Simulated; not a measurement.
# Cs3LaF2: from a guess to a relaxed structure, part 4 of 4

Aim: relax a trial structure of Cs3LaF2 and see where it ends.

DFT PBE, scalar-relativistic, plane waves, PAW. Earlier steps stand in the parts before.

## Step 5: A run with other settings

The input, input.yaml:

```yaml
crystal:
  lattice:
    - [6.0751574466, 0.0, 0.0]
    - [0.0, 6.0751574466, 0.0]
    - [0.0, 0.0, 8.5526372934]
  atoms:
    - { symbol: Cs, position: [0.0, 0.5, 0.0], spin: 2.0 }
    - { symbol: Cs, position: [0.5, 0.0, 0.0] }
    - { symbol: Cs, position: [0.5, 0.5, 0.5] }
    - { symbol: La, position: [0.5, 0.5, 0.0] }
    - { symbol: F, position: [0.0, 0.0, 0.5] }
    - { symbol: F, position: [0.0, 0.0, 0.0] }
basis:
  ecutwfc: 420
kpoints:
  mp_grid: { grid: [6, 6, 6] }
hamiltonian:
  xc: pbe
scf:
  occupations: { method: gaussian, width: 0.1 }
  max_iter: 60
output:
  forces: true
  eigenvalues: true
  stress: true
```

Started as:

```console
dft run input.yaml --threads 1 --pin off --max-ram 2560MiB --backend cpu --events-out ev --progress --plain --runs-dir out
```

The log of the run:

```text
Error: inconsistent input (magnetization.spin_polarized): false but per-atom `spin:`, `per_species`, `initial_magnetization`, `magnetic_field`, or `spin_locking` is set
```

It took 0.03 s on 1 thread of Intel Xeon Platinum 8223CL at 3.00GHz (Skylake/Cascade Lake), shared host; peak memory 0.045 GiB.

## Step 6: Why it ended so

The program refused the input before any cycle. The line that matters: «inconsistent input (magnetization.spin_polarized): false but per-atom `spin:`, `per_species`, `initial_magnetization`, `magnetic_field`, or `spin_locking` is set»

The atoms carry spins in the input while the run has one spin channel.

The cure: make the spin settings agree.

## Step 7: Results

What follows sums up all 4 parts. Changes of volume or cell count from the first structure of part 1.

| quantity | value |
| --- | --- |
| symmetry at the end (tolerance 0.05 Å) | space group P4/mmm (No. 123) |
| conventional cell | a = 6.075 Å, b = 6.075 Å, c = 8.553 Å, α = 90.00°, β = 90.00°, γ = 90.00° |
| volume | 52.61 Å³/atom |
| energy over the elements (uncorrected; H, N, O, F and Cl as molecules) | -0.44 eV/atom |
| gap on the mesh | none (metal) |

The space group P4/mmm (No. 123) is kept, and the volume per atom grows by 53.3 % from the first guess. It lies below the elements, which doesn't yet make it stable: competing phases were not computed in this session. No finished test with a distortion of lower symmetry is shown, so the end may be a saddle point. The runs treat La without spin-orbit coupling.
